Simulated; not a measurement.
# C2H5NOSi: geometry optimisation

The runs use an electronic-structure code; RKS r2SCAN-D4/def2-SVP.

## 1. Where the work starts

SMILES `[SiH3]C1=NCO1`, 10 atoms, charge 0, spin multiplicity 1.

Atoms are counted from 1 here; the program's logs count them from 0.

Bond lengths: Si1–C2 1.905 Å, Si1–H6 1.501 Å, Si1–H7 1.500 Å, Si1–H8 1.501 Å, C2–N3 1.306 Å, C2–O5 1.386 Å, N3–C4 1.462 Å, C4–O5 1.474 Å, C4–H9 1.110 Å, C4–H10 1.110 Å. Angles: C2–Si1–H6 109.0°, C2–Si1–H7 108.1°, C2–Si1–H8 109.0°, H6–Si1–H7 110.4°, H6–Si1–H8 109.8°, H7–Si1–H8 110.4°, Si1–C2–N3 132.6°, Si1–C2–O5 124.5°, N3–C2–O5 102.9°, C2–N3–C4 84.4°, N3–C4–O5 91.6°, N3–C4–H9 115.2°, N3–C4–H10 115.2°, O5–C4–H9 111.1°, O5–C4–H10 111.1°, H9–C4–H10 111.2°, C2–O5–C4 81.2°.

As a file:

```xyz
10
C2H5NOSi
Si   -1.66871   -0.49489   -0.60370
C     0.03756   -0.00772    0.08827
N     0.53432   -0.00554    1.29603
C     1.74117    0.49830    0.64354
O     1.09188    0.45984   -0.67949
H    -2.71871    0.36573    0.03587
H    -1.64867   -0.28083   -2.08815
H    -1.93073   -1.93794   -0.28571
H     2.61678   -0.18358    0.67871
H     2.02822    1.53533    0.91754
```

## 2. Relaxation

input.yaml

```yaml
crystal:
  periodic: [false, false, false]
  atoms:
    - { symbol: Si, position_ang: [-1.66871, -0.494888, -0.603702] }
    - { symbol: C, position_ang: [0.037558, -0.00772, 0.088274] }
    - { symbol: "N", position_ang: [0.534317, -0.005538, 1.296033] }
    - { symbol: C, position_ang: [1.741172, 0.498301, 0.643541] }
    - { symbol: O, position_ang: [1.091876, 0.459836, -0.679495] }
    - { symbol: H, position_ang: [-2.718711, 0.365734, 0.035865] }
    - { symbol: H, position_ang: [-1.648665, -0.280829, -2.088153] }
    - { symbol: H, position_ang: [-1.930732, -1.937941, -0.285715] }
    - { symbol: H, position_ang: [2.61678, -0.183584, 0.678711] }
    - { symbol: H, position_ang: [2.028216, 1.535328, 0.917541] }
basis:
  gaussian: { orbitals: def2-SVP }
hamiltonian:
  xc: r2scan
  dispersion: d4
output:
  forces: true
relax:
  f_tol: 0.003
  max_steps: 120
```

The run is started by

```console
dft run input.yaml --threads 1 --pin off --max-ram 2560MiB --backend cpu --events-out ev --progress --plain --runs-dir out
```

Q: Estimate wall time and peak memory on 1 thread of Arm Neoverse V1, shared host.

About 38 s, with a peak of 0.2 GiB.
